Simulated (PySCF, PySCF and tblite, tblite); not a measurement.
# C7H10Cl+: a path driven as rotation about a bond, and NMR exchange

Aim: the barrier and rate of rotation about a bond in C7H10Cl+ (`C=CC[C+](C)C(=C)Cl`), and what it does to NMR lines.

Programs: PySCF 2.14.0 with density-fitted response routines of our own, and tblite 0.8.0. All values are computed, except where a source is named. Atoms count from 0 throughout.

## 1. The molecule as given

18 atoms, charge 1, multiplicity 1; geometry from: force field or distance geometry start.

Bonds of the start (Å): C0–C1 1.34, C0–H8 1.08, C0–H9 1.09, C1–C2 1.48, C1–H10 1.10, C2–C3 1.50, C2–H11 1.10, C2–H12 1.10, C3–C4 1.51, C3–C5 1.45, C4–H13 1.10, C4–H14 1.10, C4–H15 1.10, C5–C6 1.35, C5–Cl7 1.73, C6–H16 1.09, C6–H17 1.08.

## 2. GFN2-xTB relaxation, start minimum

Job settings and geometry (Å):

```
{"job": {"xc": "GFN2-xTB", "basis": "xTB", "kind": "relax"}, "charge": 1, "multiplicity": 1}
C      2.611700     0.244600    -0.758400
C      1.554200    -0.560600    -0.555700
C      0.167400    -0.291900    -1.012600
C     -0.831100    -0.276900     0.109400
C     -1.403400    -1.601600     0.560200
C     -1.304000     0.951700     0.707400
C     -0.548500     2.056500     0.841400
Cl    -2.940300     1.024700     1.261300
H      3.597800    -0.019700    -0.396000
H      2.494100     1.185500    -1.287200
H      1.721900    -1.501700    -0.015800
H     -0.128200    -1.070000    -1.734100
H      0.105800     0.657600    -1.562000
H     -0.689500    -2.415700     0.369700
H     -2.321100    -1.812100    -0.003000
H     -1.632400    -1.605900     1.635900
H     -0.950300     2.961400     1.293200
H      0.487200     2.080400     0.534700
```

Started as:

```
$ OMP_NUM_THREADS=1 python ens_run.py task.json out
```

One launch serves the whole session.

Output:

```text
step      E/eV     max force
  0    -655.68750    2.482
  1    -655.80917    1.352
  2    -655.84597    0.643
  3    -655.86851    0.484
  4    -655.89771    0.397
  5    -655.90986    0.277
  6    -655.91848    0.221
  7    -655.92263    0.146
  8    -655.92660    0.136
  9    -655.93009    0.142
 10    -655.93325    0.113
 11    -655.93593    0.103
 12    -655.93818    0.105
 13    -655.94015    0.114
 14    -655.94204    0.115
 15    -655.94394    0.129
 16    -655.94579    0.104
 17    -655.94729    0.081
 18    -655.94844    0.088
 19    -655.94960    0.109
 20    -655.95120    0.119
 21    -655.95362    0.125
 22    -655.95676    0.135
 23    -655.96006    0.135
 24    -655.96291    0.155
 25    -655.96542    0.140
 26    -655.96800    0.133
 27    -655.97022    0.140
 28    -655.97182    0.116
 29    -655.97321    0.123
 30    -655.97501    0.114
 31    -655.97747    0.108
 32    -655.97999    0.105
 33    -655.98196    0.084
 34    -655.98342    0.103
 35    -655.98485    0.101
 36    -655.98649    0.139
 37    -655.98790    0.158
 38    -655.98983    0.104
 39    -655.99164    0.092
 40    -655.99270    0.095
 41    -655.99389    0.087
 42    -655.99459    0.064
 43    -655.99523    0.079
 44    -655.99589    0.077
 45    -655.99666    0.064
 46    -655.99739    0.067
 47    -655.99808    0.074
 48    -655.99881    0.079
 49    -655.99958    0.075
 50    -656.00032    0.059
 51    -656.00099    0.057
 52    -656.00170    0.064
 53    -656.00260    0.086
 54    -656.00359    0.099
 55    -656.00433    0.084
 56    -656.00501    0.055
 57    -656.00554    0.056
 58    -656.00624    0.068
 59    -656.00694    0.077
 60    -656.00800    0.086
 61    -656.00932    0.098
 62    -656.01113    0.095
 63    -656.01308    0.111
 64    -656.01274    0.199
 65    -656.01559    0.091
 66    -656.01660    0.071
 67    -656.01811    0.100
 68    -656.01880    0.077
 69    -656.01968    0.060
 70    -656.02070    0.103
 71    -656.02137    0.071
 72    -656.02191    0.064
 73    -656.02311    0.086
 74    -656.02382    0.112
 75    -656.02483    0.077
 76    -656.02603    0.086
 77    -656.02717    0.084
 78    -656.02824    0.086
 79    -656.02952    0.075
 80    -656.03102    0.097
 81    -656.03229    0.231
 82    -656.03339    0.218
 83    -656.03699    0.135
 84    -656.04039    0.097
 85    -656.04779    0.158
 86    -656.05091    0.232
 87    -656.05506    0.177
 88    -656.07024    0.213
 89    -656.06265    0.503
 90    -656.07645    0.175
 91    -656.07767    0.159
 92    -656.08011    0.126
 93    -656.08587    0.123
 94    -656.08818    0.109
 95    -656.08982    0.081
 96    -656.09079    0.098
 97    -656.09190    0.090
 98    -656.09310    0.075
 99    -656.09390    0.068
100    -656.09473    0.063
101    -656.09537    0.062
102    -656.09595    0.055
103    -656.09646    0.047
104    -656.09684    0.049
105    -656.09712    0.043
106    -656.09738    0.039
107    -656.09765    0.038
108    -656.09787    0.038
109    -656.09803    0.044
110    -656.09816    0.034
111    -656.09828    0.031
112    -656.09843    0.027
113    -656.09862    0.036
114    -656.09887    0.047
115    -656.09923    0.051
116    -656.09970    0.058
117    -656.10019    0.047
118    -656.10059    0.040
119    -656.10090    0.035
120    -656.10113    0.033
121    -656.10131    0.031
122    -656.10144    0.027
123    -656.10156    0.022
124    -656.10167    0.025
125    -656.10176    0.021
126    -656.10183    0.026
127    -656.10188    0.021
128    -656.10193    0.019
129    -656.10198    0.018
130    -656.10201    0.014
131    -656.10204    0.016
132    -656.10207    0.019
133    -656.10211    0.019
134    -656.10214    0.011
135    -656.10217    0.011
136    -656.10219    0.012
137    -656.10221    0.014
138    -656.10224    0.011
139    -656.10226    0.009
140    -656.10227    0.008
141    -656.10228    0.010
142    -656.10229    0.009
143    -656.10230    0.007
144    -656.10231    0.006
145    -656.10232    0.005
146    -656.10232    0.008
147    -656.10233    0.008
148    -656.10235    0.007
149    -656.10236    0.008
150    -656.10237    0.010
151    -656.10238    0.011
152    -656.10239    0.009
153    -656.10240    0.006
154    -656.10241    0.007
155    -656.10241    0.007
156    -656.10242    0.005
157    -656.10242    0.005
158    -656.10243    0.005
159    -656.10243    0.005
160    -656.10243    0.005
161    -656.10244    0.006
162    -656.10244    0.005
163    -656.10245    0.005
164    -656.10245    0.003
```

The energy fell by 0.415 eV, and the atoms moved 0.90 Å (root mean square).

## 3. Relaxed scan, rotation

Job settings and geometry (Å):

```
{"job": {"xc": "GFN2-xTB", "basis": "xTB", "coordinate": [["t", [6, 5, 3, 2], 0.25], ["t", [6, 5, 3, 4], 0.25], ["t", [7, 5, 3, 2], 0.25], ["t", [7, 5, 3, 4], 0.25]], "kind": "drive"}, "charge": 1, "multiplicity": 1}
C      2.201812     0.134875     0.060775
C      1.342092    -0.715879    -0.487079
C      0.120311    -0.267326    -1.304035
C     -0.643799    -0.269639    -0.067343
C     -1.235810    -1.516112     0.417032
C     -0.815028     0.932161     0.718075
C     -0.751379     2.176910     0.213297
Cl    -1.208201     0.717931     2.400259
H      3.120754    -0.210799     0.505473
H      2.042656     1.202117     0.060803
H      1.486384    -1.784277    -0.428963
H     -0.162485    -1.026146    -2.027681
H      0.288517     0.693482    -1.776712
H     -1.049375    -2.360732    -0.240161
H     -2.317614    -1.365311     0.499470
H     -0.916414    -1.744345     1.436278
H     -0.939530     3.034100     0.838134
H     -0.571649     2.375309    -0.829278
```

Output:

```text
point  coordinate     E/eV
  0    -52.200     -656.08986
  1    -37.200     -656.07154
  2    -19.500     -656.37641
  3     -5.300     -656.60046
  4      9.000     -656.74611
  5     23.700     -656.83498
  6     38.400     -656.89269
  7     52.900     -656.91151
  8     67.200     -656.86281
  9     81.300     -656.72570
 10     95.400     -656.49404
 11    109.400     -656.16307
```

The highest point is number 1, 0.4 kcal/mol above the first.

## 4. Nudged elastic band, leg 1

The job, as its differences from that of step 3:

```diff
@@ -1,2 +1,2 @@
-{"job": {"xc": "GFN2-xTB", "basis": "xTB", "coordinate": [["t", [6, 5, 3, 2], 0.25], ["t", [6, 5, 3, 4], 0.25], ["t", [7, 5, 3, 2], 0.25], ["t", [7, 5, 3, 4], 0.25]], "kind": "drive"}, "charge": 1, "multiplicity": 1}
+{"job": {"xc": "GFN2-xTB", "basis": "xTB", "kind": "neb"}, "charge": 1, "multiplicity": 1}
 C      2.201812     0.134875     0.060775
```

Output:

```text
image   E - E0 / eV
  0       0.0000
  1       0.0226
  2       0.0421
  3      -0.4963
  4      -0.6680
  5      -0.7640
  6      -0.8121
```

The highest point is number 2, 1.0 kcal/mol above the first.

## 5. Saddle search, leg 1

Job settings and geometry (Å):

```
{"job": {"xc": "GFN2-xTB", "basis": "xTB", "kind": "saddle"}, "charge": 1, "multiplicity": 1}
C      2.116654     0.030811     0.288763
C      1.206123    -0.764901    -0.334642
C      0.247955    -0.234121    -1.428672
C     -0.398113    -0.261187    -0.133164
C     -1.256496    -1.392488     0.310442
C     -0.511012     0.987605     0.661944
C     -1.141833     2.071426     0.235708
Cl     0.252222     0.897690     2.227064
H      2.926171    -0.395052     0.862404
H      2.115735     1.103890     0.173224
H      1.298789    -1.839460    -0.253194
H     -0.019647    -0.980264    -2.165242
H      0.528569     0.724491    -1.843363
H     -1.114798    -2.282995    -0.295993
H     -2.298646    -1.078575     0.216319
H     -1.092927    -1.628918     1.360862
H     -1.262719     2.940920     0.857598
H     -1.596028     2.101128    -0.740059
```

Output:

```text
step      E/eV     max force
  0    -656.06038   0.0277
  1    -656.05920   0.0248
  2    -656.05918   0.0046
  3    -656.05918   0.0000
lowest wavenumbers (cm-1): -75.7 119.4 170.1 195.6 210.5 270.5
```

Point group C1; 1 imaginary mode, 76i cm⁻¹, carried by Cl7, C0, C6, C4. Steps downhill from it reached both ends.

## 6. Shieldings, start: PBE0/pcSseg-1

Job settings and geometry (Å):

```
{"job": {"kind": "nmr", "xc": "PBE0", "basis": "pcSseg-1", "pop": false}, "charge": 1, "multiplicity": 1}
C      2.201812     0.134875     0.060775
C      1.342092    -0.715879    -0.487079
C      0.120311    -0.267326    -1.304035
C     -0.643799    -0.269639    -0.067343
C     -1.235810    -1.516112     0.417032
C     -0.815028     0.932161     0.718075
C     -0.751379     2.176910     0.213297
Cl    -1.208201     0.717931     2.400259
H      3.120754    -0.210799     0.505473
H      2.042656     1.202117     0.060803
H      1.486384    -1.784277    -0.428963
H     -0.162485    -1.026146    -2.027681
H      0.288517     0.693482    -1.776712
H     -1.049375    -2.360732    -0.240161
H     -2.317614    -1.365311     0.499470
H     -0.916414    -1.744345     1.436278
H     -0.939530     3.034100     0.838134
H     -0.571649     2.375309    -0.829278
```

Output:

```text
coarse grid: 15432 points
cycle   1  E = -731.9714416189  dE =  1.293e+00  |g| = 4.567e-01  |ddm| = 3.867e+00
cycle   2  E = -731.8705783703  dE =  1.009e-01  |g| = 7.890e-01  |ddm| = 1.512e+00
cycle   3  E = -732.0249973988  dE = -1.544e-01  |g| = 9.510e-02  |ddm| = 9.039e-01
cycle   4  E = -732.0270273952  dE = -2.030e-03  |g| = 4.437e-02  |ddm| = 1.289e-01
cycle   5  E = -732.0275117603  dE = -4.844e-04  |g| = 1.392e-02  |ddm| = 5.152e-02
cycle   6  E = -732.0275610594  dE = -4.930e-05  |g| = 3.775e-03  |ddm| = 1.812e-02
cycle   7  E = -732.0275648089  dE = -3.750e-06  |g| = 8.346e-04  |ddm| = 4.568e-03
final grid: 143928 points
cycle   8  E = -732.0753308303  dE = -5.312e-05  |g| = 7.716e-03  |ddm| = 4.182e-02
cycle   9  E = -732.0753307740  dE =  5.634e-08  |g| = 7.549e-03  |ddm| = 1.434e-02
cycle  10  E = -732.0753454109  dE = -1.464e-05  |g| = 1.038e-03  |ddm| = 8.485e-03
cycle  11  E = -732.0753456215  dE = -2.106e-07  |g| = 3.700e-04  |ddm| = 1.690e-03
cycle  12  E = -732.0753456535  dE = -3.204e-08  |g| = 1.225e-04  |ddm| = 3.832e-04
cycle  13  E = -732.0753456573  dE = -3.745e-09  |g| = 3.841e-05  |ddm| = 1.527e-04
cycle  14  E = -732.0753456576  dE = -3.736e-10  |g| = 1.196e-05  |ddm| = 4.446e-05
converged SCF energy = -732.0753456576

GIAO shielding tensors (ppm)
atom      isotropic    diamagn.    paramagn.     s11        s22        s33       span
  0 C        4.025     255.613    -251.588   -130.509    -27.181    169.764    300.273
  1 C       68.981     262.854    -193.873    -37.784     97.377    147.350    185.134
  2 C      127.297     251.494    -124.197     94.230    133.721    153.940     59.710
  3 C      -26.935     262.915    -289.850   -135.074    -90.292    144.560    279.634
  4 C      150.054     246.717     -96.663    129.851    151.912    168.398     38.548
  5 C       30.567     256.785    -226.218    -69.307     51.961    109.046    178.354
  6 C       26.661     253.971    -227.309    -73.738     -2.081    155.802    229.540
  7 Cl     631.722    1146.604    -514.883    387.641    578.491    929.034    541.394
  8 H       23.509      28.197      -4.688     18.972     24.226     27.330      8.358
  9 H       24.967      31.678      -6.712     18.446     25.862     30.593     12.146
 10 H       26.310      32.446      -6.136     23.236     27.158     28.536      5.300
 11 H       26.998      30.512      -3.514     23.724     25.658     31.612      7.889
 12 H       27.126      32.574      -5.448     23.748     26.025     31.604      7.856
 13 H       28.803      29.220      -0.417     24.440     28.288     33.680      9.240
 14 H       28.449      26.903       1.546     23.877     27.057     34.412     10.535
 15 H       27.775      28.241      -0.465     23.396     28.155     31.775      8.379
 16 H       24.091      28.419      -4.327     20.958     22.595     28.721      7.764
 17 H       23.969      31.399      -7.430     19.823     23.313     28.773      8.949
```

It took 26 s on 1 thread of INTEL XEON PLATINUM 8581C at 2.30GHz, shared host; peak memory 0.88 GiB.

This run: HOMO -12.33 eV, LUMO -8.18 eV.

## 7. Shieldings, saddle of leg 1: PBE0/pcSseg-1

Job settings and geometry (Å):

```
{"job": {"kind": "nmr", "xc": "PBE0", "basis": "pcSseg-1", "pop": false}, "charge": 1, "multiplicity": 1}
C      2.117696     0.024299     0.280301
C      1.211858    -0.764532    -0.350781
C      0.236020    -0.229282    -1.426149
C     -0.406545    -0.257849    -0.129755
C     -1.243430    -1.399702     0.322134
C     -0.522122     0.988582     0.664713
C     -1.124575     2.082923     0.221396
Cl     0.184052     0.886916     2.254965
H      2.928526    -0.404643     0.849506
H      2.096946     1.100426     0.199824
H      1.305271    -1.840024    -0.283698
H     -0.035841    -0.973182    -2.163853
H      0.511235     0.731178    -1.840886
H     -1.095433    -2.289848    -0.283410
H     -2.290447    -1.099096     0.235335
H     -1.070351    -1.630583     1.372312
H     -1.248667     2.952097     0.843209
H     -1.554192     2.122319    -0.765161
```

Output:

```text
coarse grid: 15432 points
cycle   1  E = -731.9741529617  dE =  1.369e+00  |g| = 4.237e-01  |ddm| = 3.849e+00
cycle   2  E = -731.9142517374  dE =  5.990e-02  |g| = 6.664e-01  |ddm| = 1.252e+00
cycle   3  E = -732.0195686749  dE = -1.053e-01  |g| = 8.512e-02  |ddm| = 7.280e-01
cycle   4  E = -732.0210665220  dE = -1.498e-03  |g| = 4.117e-02  |ddm| = 1.137e-01
cycle   5  E = -732.0214665196  dE = -4.000e-04  |g| = 1.308e-02  |ddm| = 4.873e-02
cycle   6  E = -732.0215099625  dE = -4.344e-05  |g| = 4.232e-03  |ddm| = 1.606e-02
cycle   7  E = -732.0215143818  dE = -4.419e-06  |g| = 8.760e-04  |ddm| = 4.052e-03
final grid: 143928 points
cycle   8  E = -732.0696373344  dE = -5.971e-05  |g| = 7.624e-03  |ddm| = 4.664e-02
cycle   9  E = -732.0696365008  dE =  8.336e-07  |g| = 7.625e-03  |ddm| = 1.448e-02
cycle  10  E = -732.0696508571  dE = -1.436e-05  |g| = 1.867e-03  |ddm| = 9.092e-03
cycle  11  E = -732.0696516470  dE = -7.899e-07  |g| = 4.661e-04  |ddm| = 2.354e-03
cycle  12  E = -732.0696516994  dE = -5.243e-08  |g| = 9.960e-05  |ddm| = 4.544e-04
cycle  13  E = -732.0696517019  dE = -2.448e-09  |g| = 3.173e-05  |ddm| = 1.505e-04
cycle  14  E = -732.0696517021  dE = -2.337e-10  |g| = 9.737e-06  |ddm| = 3.417e-05
converged SCF energy = -732.0696517021

GIAO shielding tensors (ppm)
atom      isotropic    diamagn.    paramagn.     s11        s22        s33       span
  0 C      -52.418     254.709    -307.127   -214.854   -105.511    163.109    377.963
  1 C       95.279     261.603    -166.324      4.472    125.256    156.108    151.636
  2 C      106.566     252.504    -145.938     65.128    111.737    142.833     77.705
  3 C       30.114     258.710    -228.596    -42.924     -6.068    139.335    182.259
  4 C      153.357     244.218     -90.862    129.988    149.464    180.618     50.630
  5 C       35.291     260.861    -225.570    -74.456     73.997    106.331    180.787
  6 C       49.685     251.908    -202.223    -49.243     39.985    158.313    207.556
  7 Cl     429.811    1147.770    -717.959    -72.629    504.390    857.671    930.300
  8 H       21.598      27.860      -6.262     14.356     24.249     26.190     11.834
  9 H       22.730      30.128      -7.397     11.950     26.273     29.968     18.017
 10 H       27.218      32.413      -5.195     23.355     27.381     30.917      7.562
 11 H       26.912      30.503      -3.591     23.606     24.567     32.562      8.956
 12 H       26.682      31.585      -4.903     23.899     25.200     30.946      7.046
 13 H       29.318      29.150       0.168     25.493     27.362     35.099      9.606
 14 H       28.939      27.512       1.427     24.589     26.457     35.772     11.183
 15 H       28.406      28.318       0.088     23.934     28.590     32.694      8.760
 16 H       25.099      28.611      -3.512     22.043     23.221     30.033      7.990
 17 H       25.046      30.699      -5.653     21.254     24.038     29.845      8.591
```

Run time: 26 s. Hardware: 1 thread of INTEL XEON PLATINUM 8581C at 2.30GHz, shared host; peak memory 0.91 GiB.

Key values: HOMO -12.20 eV, LUMO -8.00 eV.

## 8. Shieldings, end: PBE0/pcSseg-1

Job settings and geometry (Å):

```
{"job": {"kind": "nmr", "xc": "PBE0", "basis": "pcSseg-1", "pop": false}, "charge": 1, "multiplicity": 1}
C      2.106702     0.195358     0.480856
C      1.134868    -0.752327    -0.167778
C      0.501728    -0.338899    -1.458559
C     -0.298055    -0.267457    -0.174431
C     -1.460972    -1.203339     0.048545
C     -0.427354     1.072542     0.421930
C     -1.476578     1.779631     0.776504
Cl     1.217246     1.744486     0.667846
H      2.408818    -0.129854     1.477135
H      2.984054     0.407457    -0.131663
H      1.340721    -1.797283     0.014813
H      0.228264    -1.111120    -2.159686
H      0.820701     0.578150    -1.930396
H     -1.215154    -2.193340    -0.323670
H     -2.340296    -0.851231    -0.484983
H     -1.699531    -1.278993     1.106578
H     -1.412809     2.757567     1.218912
H     -2.465042     1.385780     0.612479
```

Output:

```text
coarse grid: 15432 points
cycle   1  E = -731.9557722924  dE =  1.667e+00  |g| = 4.945e-01  |ddm| = 3.968e+00
cycle   2  E = -731.8949492986  dE =  6.082e-02  |g| = 7.049e-01  |ddm| = 1.458e+00
cycle   3  E = -732.0182265268  dE = -1.233e-01  |g| = 9.573e-02  |ddm| = 8.375e-01
cycle   4  E = -732.0200321888  dE = -1.806e-03  |g| = 4.869e-02  |ddm| = 1.307e-01
cycle   5  E = -732.0206036628  dE = -5.715e-04  |g| = 8.167e-03  |ddm| = 5.475e-02
cycle   6  E = -732.0206174063  dE = -1.374e-05  |g| = 2.845e-03  |ddm| = 1.102e-02
cycle   7  E = -732.0206192607  dE = -1.854e-06  |g| = 4.441e-04  |ddm| = 3.107e-03
final grid: 143928 points
cycle   8  E = -732.0679023875  dE = -4.944e-05  |g| = 8.170e-03  |ddm| = 4.473e-02
cycle   9  E = -732.0678965442  dE =  5.843e-06  |g| = 9.354e-03  |ddm| = 1.800e-02
cycle  10  E = -732.0679185271  dE = -2.198e-05  |g| = 1.754e-03  |ddm| = 1.097e-02
cycle  11  E = -732.0679191871  dE = -6.600e-07  |g| = 4.522e-04  |ddm| = 2.032e-03
cycle  12  E = -732.0679192335  dE = -4.647e-08  |g| = 1.165e-04  |ddm| = 4.589e-04
cycle  13  E = -732.0679192368  dE = -3.277e-09  |g| = 2.779e-05  |ddm| = 1.646e-04
cycle  14  E = -732.0679192370  dE = -1.810e-10  |g| = 7.470e-06  |ddm| = 3.650e-05
converged SCF energy = -732.0679192370

GIAO shielding tensors (ppm)
atom      isotropic    diamagn.    paramagn.     s11        s22        s33       span
  0 C      113.903     250.338    -136.435     62.541    113.329    165.840    103.299
  1 C      150.006     255.146    -105.140     94.588    161.850    193.581     98.993
  2 C      165.549     252.236     -86.686    140.535    167.991    188.123     47.588
  3 C      148.316     252.581    -104.265    102.258    140.465    202.226     99.968
  4 C      167.552     242.662     -75.110    150.501    161.733    190.421     39.920
  5 C       24.534     262.876    -238.343    -66.176     27.390    112.386    178.563
  6 C       64.081     251.317    -187.236    -45.331     65.853    171.720    217.051
  7 Cl     605.845    1146.788    -540.943    267.113    599.264    951.159    684.046
  8 H       26.453      28.351      -1.898     20.934     24.713     33.711     12.778
  9 H       26.625      27.333      -0.708     21.442     24.635     33.797     12.355
 10 H       29.144      31.873      -2.729     22.324     26.575     38.534     16.210
 11 H       29.880      31.481      -1.601     24.108     26.209     39.323     15.215
 12 H       30.615      31.431      -0.816     24.357     30.076     37.413     13.056
 13 H       30.314      28.947       1.367     24.500     28.167     38.276     13.775
 14 H       29.532      28.698       0.834     24.991     26.519     37.085     12.094
 15 H       29.751      29.002       0.749     25.077     27.064     37.112     12.035
 16 H       25.289      27.623      -2.333     21.497     22.979     31.391      9.894
 17 H       24.966      29.850      -4.884     21.664     22.802     30.431      8.767
```

Wall time 25 s (1 thread of INTEL XEON PLATINUM 8581C at 2.30GHz, shared host); peak memory 0.88 GiB.

Key values: HOMO -12.18 eV, LUMO -5.82 eV.

(Part 1 of 2 ends here.)

Hardware used for the timed runs behind this: one thread of Intel Xeon Platinum 8581C. The machines were shared with other jobs.
